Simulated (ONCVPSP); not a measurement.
**An ONCV potential for copper, from input to tests**

Task: generate the file, and judge it by its errors in other configurations, its logarithmic derivatives, its ghosts and its cutoff.

Method: ONCVPSP 4.0.1.1 (patched build), PBE, scalar-relativistic.

## 1. Starting point

The settings as typed:

```
element                 : copper (Cu, Z = 29)
type                    : optimised norm-conserving Vanderbilt (ONCV)
frozen core             : [Ne]
valence charge          : 19
reference configuration : 3s2 3p6 3d8 (charge +3)
partial waves           : 3s: rc 1.00 bohr, ncon 4, nbas 8, qcut 11.2 1/bohr, 2 projectors, debl 1.8 Ha; 3p: rc 0.65 bohr, ncon 3, nbas 7, qcut 10.2 1/bohr, 3 projectors, debl 2.2 Ha; 3d: rc 1.20 bohr, ncon 4, nbas 8, qcut 10.7 1/bohr, 2 projectors, debl 3.5 Ha
local potential         : polynomial inside 0.45 bohr (lpopt 3, dvloc0 0 Ha)
core correction         : Teter function, fcfact 3.75, rcfact 1.4
```

The nodes and maxima of the atom's own shells, from an earlier all-electron run, set the scale for the radii.

All-electron outer shells of the reference configuration (PBE, scalar-relativistic, ld1.x):

```json
{"shell": "3s", "level (eV)": "-160.69", "outermost node (bohr)": "0.29", "outermost maximum (bohr)": "0.61"}
{"shell": "3p", "level (eV)": "-117.80", "outermost node (bohr)": "0.26", "outermost maximum (bohr)": "0.62"}
{"shell": "3d", "level (eV)": "-48.91", "outermost node (bohr)": "–", "outermost maximum (bohr)": "0.59"}
{"shell": "4s", "level (eV)": "-34.53", "outermost node (bohr)": "0.86", "outermost maximum (bohr)": "1.84"}
{"shell": "4p", "level (eV)": "-26.06", "outermost node (bohr)": "0.92", "outermost maximum (bohr)": "2.11"}
```

## 2. Generation

Contents of Cu.dat:

```
# ATOM AND REFERENCE CONFIGURATION
# atsym  z   nc   nv     iexc    psfile
  Cu 29.00    3    3        4      upf
#
#   n    l    f
    1    0    2.00
    2    0    2.00
    2    1    6.00
    3    0    2.00
    3    1    6.00
    3    2    8.00
#
# PSEUDOPOTENTIAL AND OPTIMIZATION
# lmax
    2
#
#   l,   rc,      ep,       ncon, nbas, qcut
    0    1.00    0.00    4    8   11.20
    1    0.65    0.00    3    7   10.20
    2    1.20    0.00    4    8   10.70
#
# LOCAL POTENTIAL
# lloc, lpopt,  rc(5),   dvloc0
    4    3    0.45    0.00
#
# VANDERBILT-KLEINMAN-BYLANDER PROJECTORs
# l, nproj, debl
    0    2    1.80
    1    3    2.20
    2    2    3.50
#
# MODEL CORE CHARGE
# icmod, fcfact, rcfact
    3    3.75    1.40
#
# LOG DERIVATIVE ANALYSIS
# epsh1, epsh2, depsh
   -7.00    5.00    0.04
#
# OUTPUT GRID
# rlmax, drl
    6.00    0.01
#
# TEST CONFIGURATIONS
# ncnf
    4
# nvcnf
#   n    l    f
    4
    3    0    2.00
    3    1    6.00
    3    2   10.00
    4    0    1.00
#
    3
    3    0    2.00
    3    1    6.00
    3    2   10.00
#
    3
    3    0    2.00
    3    1    6.00
    3    2    9.00
#
    4
    3    0    2.00
    3    1    6.00
    3    2   10.00
    4    1    1.00
#
```

On the command line:

```bash
$ oncvpsp.x < Cu.dat > Cu.out
```

The output, Cu.out (without the consistency checks and plot data):

```text
ONCVPSP  (Optimized Norm-Conservinng Vanderbilt PSeudopotential)
scalar-relativistic version 4.0.1.1, modified

#   n    l    f        energy (Ha)
    1    0    2.00    -3.2698918E+02
    2    0    2.00    -4.0782735E+01
    2    1    6.00    -3.5433303E+01
    3    0    2.00    -5.9052170E+00
    3    1    6.00    -4.3292498E+00
    3    2    8.00    -1.7974902E+00

Reference configufation results
  iterations    20
  all-electron total energy (Ha)   -1.65233181D+03

Begin loop to  construct optimized pseudo wave functions
and semi-local pseudopoentials for all angular momenta

WARNING wellstate: negative energy specified for n= 4 l=  0
WARNING scattering state with energy  0.25000000
WARNING will be used for the first projector

   Wellstate for l =  0  n =  6
     eigenvalue =   0.2500
     asymptotic potential =   0.7500
     half-point radius =  4.5322

Calculating optimized projector #   1

 for l=   0

    Fraction of norm inside rc  0.871059
    Optimizing pswf for qcut=  11.19 a_B^-1,  ecut=  62.64 Ha
    Residual kinetic energy error=  3.96D-05 Ha

    Energy error per electron        Cutoff
         Ha          eV             Ha
         0.01000     0.27211       39.99
         0.00100     0.02721       50.54
         0.00010     0.00272       58.76
         0.00001     0.00027      149.16

Calculating optimized projector #   2

 for l=   0

    Fraction of norm inside rc  0.012560
    Optimizing pswf for qcut=  11.19 a_B^-1,  ecut=  62.64 Ha
    Residual kinetic energy error=  8.86D-06 Ha

    Energy error per electron        Cutoff
         Ha          eV             Ha
         0.01000     0.27211       19.29
         0.00100     0.02721       40.50
         0.00010     0.00272       52.40
         0.00001     0.00027       62.53

WARNING wellstate: negative energy specified for n= 4 l=  1
WARNING scattering state with energy  0.25000000
WARNING will be used for the first projector

   Wellstate for l =  1  n =  5
     eigenvalue =   0.2500
     asymptotic potential =   0.7500
     half-point radius =  1.9109

   Wellstate for l =  1  n =  6
     eigenvalue =   2.4500
     asymptotic potential =   2.9500
     half-point radius =  2.3807

Calculating optimized projector #   1

 for l=   1

    Fraction of norm inside rc  0.425472
    Optimizing pswf for qcut=  10.22 a_B^-1,  ecut=  52.18 Ha
    Residual kinetic energy error=  3.23D-03 Ha

    Energy error per electron        Cutoff
         Ha          eV             Ha
         0.01000     0.27211       33.80
         0.00100     0.02721      185.36
         0.00010     0.00272      399.26

Calculating optimized projector #   2

 for l=   1

    Fraction of norm inside rc  0.013480
    Optimizing pswf for qcut=  10.22 a_B^-1,  ecut=  52.18 Ha
    Residual kinetic energy error=  1.69D-04 Ha

    Energy error per electron        Cutoff
         Ha          eV             Ha
         0.01000     0.27211       23.40
         0.00100     0.02721       33.30
         0.00010     0.00272       95.28
         0.00001     0.00027      511.35

Calculating optimized projector #   3

 for l=   1

    Fraction of norm inside rc  0.012242
    Optimizing pswf for qcut=  10.22 a_B^-1,  ecut=  52.18 Ha
    Residual kinetic energy error=  1.94D-04 Ha

    Energy error per electron        Cutoff
         Ha          eV             Ha
         0.01000     0.27211       25.28
         0.00100     0.02721       35.26
         0.00010     0.00272      112.91
         0.00001     0.00027      627.63

   Wellstate for l =  2  n =  6
     eigenvalue =   1.7025
     asymptotic potential =   2.2025
     half-point radius =  3.5008

Calculating optimized projector #   1

 for l=   2

    Fraction of norm inside rc  0.812515
    Optimizing pswf for qcut=  10.72 a_B^-1,  ecut=  57.41 Ha
    Residual kinetic energy error=  9.31D-04 Ha

    Energy error per electron        Cutoff
         Ha          eV             Ha
         0.01000     0.27211       48.61
         0.00100     0.02721       57.83
         0.00010     0.00272      155.78
         0.00001     0.00027      210.88

Calculating optimized projector #   2

 for l=   2

    Fraction of norm inside rc  0.029822
    Optimizing pswf for qcut=  10.72 a_B^-1,  ecut=  57.41 Ha
    Residual kinetic energy error=  6.99D-04 Ha

    Energy error per electron        Cutoff
         Ha          eV             Ha
         0.01000     0.27211       44.65
         0.00100     0.02721       55.69
         0.00010     0.00272      120.98
         0.00001     0.00027      204.59

Construct Vanderbilt / Kleinmman-Bylander projectors

B matrix Hermiticity error, ll=   0
   1   2    5.2272E-04

  Orthonormal projector coefficients  3.6078E+01  4.3444E+00

B matrix Hermiticity error, ll=   1
   1   2   -4.3242E-04
   1   3    6.5422E-04
   2   3    4.4041E-05

  Orthonormal projector coefficients -5.1866E+02  2.3078E+01  4.2692E+00

B matrix Hermiticity error, ll=   2
   1   2    2.5602E-04

  Orthonormal projector coefficients -1.2759E+01 -7.0592E+00

Model core correction analysis
  based on d2Exc/dn_idn_j

d2excae - all-electron derivatives

   -4.467725D-02   -4.168011D-02   -3.289592D-02
   -4.168029D-02   -4.025900D-02   -3.250457D-02
   -3.289627D-02   -3.250476D-02   -3.139876D-02

d2excps - pseudofunction derivatives with no core correction

   -4.785772D-02   -4.337303D-02   -3.472281D-02
   -4.337376D-02   -4.148802D-02   -3.486052D-02
   -3.472314D-02   -3.486061D-02   -3.294092D-02

rms 2nd derivative error    2.041608E-03

rmatch, rhocmatch    0.3628   63.5330

Teter function model core charge with specified parameters

d2excps - pseudofunction derivatives with core correction

   -4.087644D-02   -3.953423D-02   -3.367449D-02
   -3.953425D-02   -3.879640D-02   -3.393419D-02
   -3.367454D-02   -3.393423D-02   -3.254849D-02

rms 2nd derivative error    1.897851E-03

Pseudoatom total energy -190.839503

Diagnostic tests using Vanderbilt-Kleinman-Bylander pseudopotentials
  1 or more projectors used as specified by nproj input data

   l    rcore       rmatch      e in        delta e   norm test  slope test

   0   1.0029254   1.0333764  -5.9052170  -0.0000123   1.0002243   1.0002325
   0   1.0029254   1.0333764   0.2500000   0.0001226   1.0005701   1.0005701

   1   0.6519496   0.6717442  -4.3292498   0.0001746   1.0002172   1.0008160
   1   0.6519496   0.6717442   0.2500000   0.0010435   1.0006929   1.0006929
   1   0.6519496   0.6717442   2.4500000   0.0010334   1.0008365   1.0008365

   2   1.2000741   1.2365110  -1.7974902  -0.0000107   1.0001445   1.0001641
   2   1.2000741   1.2365110   1.7025098   0.0000947   1.0003208   1.0003208

 Testing for bound ghosts
   n   l    E NL Schr. Eq   E Basis Diag.   E Cutoff

   1   0       -5.905229       -5.905204    261.72

       1                     -102.664088    708.79  WARNING - GHOST(-)
   2   1       -4.329075       -4.302643    708.79

   3   2       -1.797501       -1.796484    239.45

 Testing for highly-localized positive-energy ghosts
       l    <radius>/rc     E Basis Diag.   E Cutoff

       0        0.560571       15.156914    261.72  WARNING - GHOST(+)

Test configuration 0

   n   l     f        eae           eps        diff
   1   0  2.0000 -326.98917842
   2   0  2.0000  -40.78273461
   2   1  6.0000  -35.43330306
   3   0  2.0000   -5.90521701   -5.90522926   -1.23D-05
   3   1  6.0000   -4.32924979   -4.32907519    1.75D-04
   3   2  8.0000   -1.79749025   -1.79750091   -1.07D-05

    Total energies and differences
      AE_ref= -1.65233181D+03  AE_tst= -1.65233181D+03  dif=  0.00D+00
      PS_ref= -1.90839503D+02  PS_tst= -1.90839503D+02  dif= -2.56D-13
      PSP excitation error=  2.56D-13

Test configuration 1

   n   l     f        eae           eps        diff
   1   0  2.0000 -325.27451999
   2   0  2.0000  -39.04522397
   2   1  6.0000  -33.69828223
   3   0  2.0000   -4.21529237   -4.21269853    2.59D-03
   3   1  6.0000   -2.65123870   -2.64836801    2.87D-03
   3   2 10.0000   -0.18516466   -0.18584725   -6.83D-04
   4   0  1.0000   -0.16941097   -0.16875236    6.59D-04

    Total energies and differences
      AE_ref= -1.65233181D+03  AE_tst= -1.65484922D+03  dif= -2.52D+00
      PS_ref= -1.90839503D+02  PS_tst= -1.93358818D+02  dif= -2.52D+00
      PSP excitation error=  1.90D-03

Test configuration 2

   n   l     f        eae           eps        diff
   1   0  2.0000 -325.59186900
   2   0  2.0000  -39.35290449
   2   1  6.0000  -34.00678728
   3   0  2.0000   -4.53200588   -4.52901119    2.99D-03
   3   1  6.0000   -2.96913099   -2.96569055    3.44D-03
   3   2 10.0000   -0.50194273   -0.50269411   -7.51D-04

    Total energies and differences
      AE_ref= -1.65233181D+03  AE_tst= -1.65454971D+03  dif= -2.22D+00
      PS_ref= -1.90839503D+02  PS_tst= -1.93060273D+02  dif= -2.22D+00
      PSP excitation error=  2.87D-03

Test configuration 3

   n   l     f        eae           eps        diff
   1   0  2.0000 -326.21755518
   2   0  2.0000  -39.99094519
   2   1  6.0000  -34.64342349
   3   0  2.0000   -5.15541721   -5.15415413    1.26D-03
   3   1  6.0000   -3.58743895   -3.58593745    1.50D-03
   3   2  9.0000   -1.08881248   -1.09065691   -1.84D-03

    Total energies and differences
      AE_ref= -1.65233181D+03  AE_tst= -1.65376575D+03  dif= -1.43D+00
      PS_ref= -1.90839503D+02  PS_tst= -1.92274866D+02  dif= -1.44D+00
      PSP excitation error=  1.41D-03

Test configuration 4

   n   l     f        eae           eps        diff
   1   0  2.0000 -325.35257577
   2   0  2.0000  -39.11764987
   2   1  6.0000  -33.77112875
   3   0  2.0000   -4.29346797   -4.29089808    2.57D-03
   3   1  6.0000   -2.73003682   -2.72708062    2.96D-03
   3   2 10.0000   -0.26287165   -0.26385433   -9.83D-04
   4   1  1.0000   -0.06302347   -0.06288633    1.37D-04

    Total energies and differences
      AE_ref= -1.65233181D+03  AE_tst= -1.65469714D+03  dif= -2.37D+00
      PS_ref= -1.90839503D+02  PS_tst= -1.93207316D+02  dif= -2.37D+00
      PSP excitation error=  2.48D-03
```

Wall time 4 s (1 thread of AMD EPYC 9R45, shared host).

The projector energies used in the s channel were -5.905, 0.250 Ha; the program set a typed value aside. The projector energies used in the p channel were -4.329, 0.250, 2.450 Ha; the program set a typed value aside.

All-electron and pseudo partial waves u(r) = r·R(r), from the program's wave files:

```tsv
r (bohr)	3p AE	3p PS
0.060	-0.4165	0.0317
0.120	-0.6626	0.1227
0.180	-0.5078	0.2614
0.240	-0.1389	0.4337
0.300	0.2758	0.6240
0.360	0.6420	0.8110
0.420	0.9217	0.9748
0.480	1.1097	1.1073
0.540	1.2158	1.2046
0.600	1.2564	1.2537
0.660	1.2474	1.2472
0.720	1.2042	1.2040
0.780	1.1385	1.1382
0.840	1.0595	1.0593
0.900	0.9739	0.9738
0.960	0.8866	0.8865
1.020	0.8008	0.8007
1.080	0.7187	0.7186
1.140	0.6415	0.6414
1.200	0.5700	0.5700
1.260	0.5046	0.5045
1.320	0.4451	0.4451
1.380	0.3915	0.3915
1.440	0.3436	0.3435
1.500	0.3008	0.3007
1.560	0.2628	0.2628
```

Densities times 4π (e/bohr³); a dash where the program caps the true core:

```tsv
r (bohr)	pseudo valence	true core	model core
0.060	10.39	–	227.9
0.180	24.77	–	159.4
0.300	49.31	185.7	75.88
0.420	69.59	23.22	22.99
0.540	71.52	2.672	3.804
0.660	55.34	0.296	0.2087
0.780	34.35	0.03269	0.001027
0.900	18.81	0.00361	0.003077
1.020	10.05	0.0004026	3.324e-06
1.140	5.593	4.563e-05	0.0001993
1.260	3.202	5.243e-06	1.6e-06
1.380	1.859	5.824e-07	2.35e-05
1.500	1.098	1e-07	8.694e-07
```

## 3. The configuration tests of the same run

Excitation and ionisation energies from 3s2 3p6 3d8, with the error of the potential.

```csv
valence configuration,charge,ΔE all-electron (eV),error AE − PS (meV)
3s2 3p6 3d10 4s1,0,-68.502,+52
3s2 3p6 3d10,+1,-60.352,+78
3s2 3p6 3d9,+2,-39.020,+38
3s2 3p6 3d10 4p1,0,-64.364,+67
```

## 4. Does it scatter like the atom?

Taken from the files of the generation run. The phase is arctan(r·R′/R) of the radial function R, unwrapped, with energies in Ha. A pole is an energy at which the radial function vanishes at the test radius. The pseudo phase is shifted by a multiple of π to meet the all-electron one at the reference energy. Levels narrower than the energy grid can be missing from the poles. The last column is the largest difference on the grid between −0.5 and +0.5 Ha.

| channel | radius (bohr) | reference (Ha) | poles AE | poles PS | window around the reference with phases within 0.05 rad (Ha) | largest difference near zero (rad) |
| --- | --- | --- | --- | --- | --- | --- |
| s | 1.01 | -5.91 | -3.93 | -3.93 | the whole range | 0.000 |
| p | 0.66 | -4.33 | none | none | the whole range | 0.000 |
| d | 1.21 | -1.80 | -0.81 | -0.81 | the whole range | 0.000 |

Phases (rad) along the scan:

```tsv
E (Ha)	d AE	d PS	p AE	p PS
-6.96	1.238	1.236	-0.374	-0.374
-6.32	1.206	1.205	-0.527	-0.526
-5.68	1.164	1.163	-0.663	-0.663
-5.04	1.105	1.103	-0.783	-0.783
-4.40	1.013	1.011	-0.885	-0.885
-3.76	0.849	0.846	-0.973	-0.972
-3.12	0.481	0.478	-1.047	-1.047
-2.48	-0.373	-0.375	-1.111	-1.111
-1.84	-1.134	-1.134	-1.165	-1.165
-1.20	-1.457	-1.457	-1.213	-1.213
-0.56	-1.628	-1.628	-1.254	-1.254
0.08	-1.753	-1.754	-1.290	-1.290
0.72	-1.876	-1.876	-1.323	-1.323
1.36	-2.028	-2.028	-1.352	-1.352
2.00	-2.260	-2.260	-1.378	-1.378
2.64	-2.670	-2.672	-1.401	-1.401
3.28	-3.300	-3.309	-1.423	-1.423
3.92	-3.842	-3.856	-1.443	-1.443
4.56	-4.147	-4.162	-1.461	-1.461
```

## 5. Plane-wave cutoff and ghosts

From the same output: the cutoffs (Ha) at which the residual kinetic energy of the hardest occupied pseudo-wave falls to 1 and 0.1 mHa per electron are 185 Ha and 399 Ha.

The program's own ghost test: GHOST(-) flagged for p at -2793.6 eV; GHOST(+) flagged for s at 412.4 eV.

Cutoff (Ha) at which the first wave of each channel reaches a given error (Ha per electron):

```tsv
error	s	p	d
1.0e-02	40.0	33.8	48.6
3.2e-03	45.7	53.0	52.8
1.0e-03	50.5	185.4	57.8
3.2e-04	54.8	345.3	103.4
1.0e-04	58.8	399.3	155.8
3.2e-05	65.6	546.2	170.2
```

## 6. Results

```
                                                quantity                                            value
  cutoffs for 1 and 0.1 mHa per electron, occupied waves                                185 Ha and 399 Ha
                                            bound ghosts                                 p at -2793.63 eV
                                          GHOST(+) flags                                      s at 412 eV
                            largest test error (AE − PS)                        +78 meV, for 3s2 3p6 3d10
largest phase difference near zero energy, channels read                                        0.000 rad
 rms error of d²Exc/dn², without and with the model core                                2.04 and 1.90 mHa
                 projector energies reset by the program  s: -5.905, 0.250 Ha; p: -4.329, 0.250, 2.450 Ha
```

What this shows: It has a bound ghost (p), a state that the atom doesn't have, and that rules the file out. By total energies transferability is fair: the largest error is 78 meV on 60.4 eV, for 3s2 3p6 3d10. The potential is very hard: the looser tolerance needs 185 Ha. At the looser tolerance the 3p wave is the slowest; 3d needs 58 Ha. Near zero energy the phases of the channels with partial waves agree within 0.001 rad. The program also flags highly localised states, GHOST(+) (s).
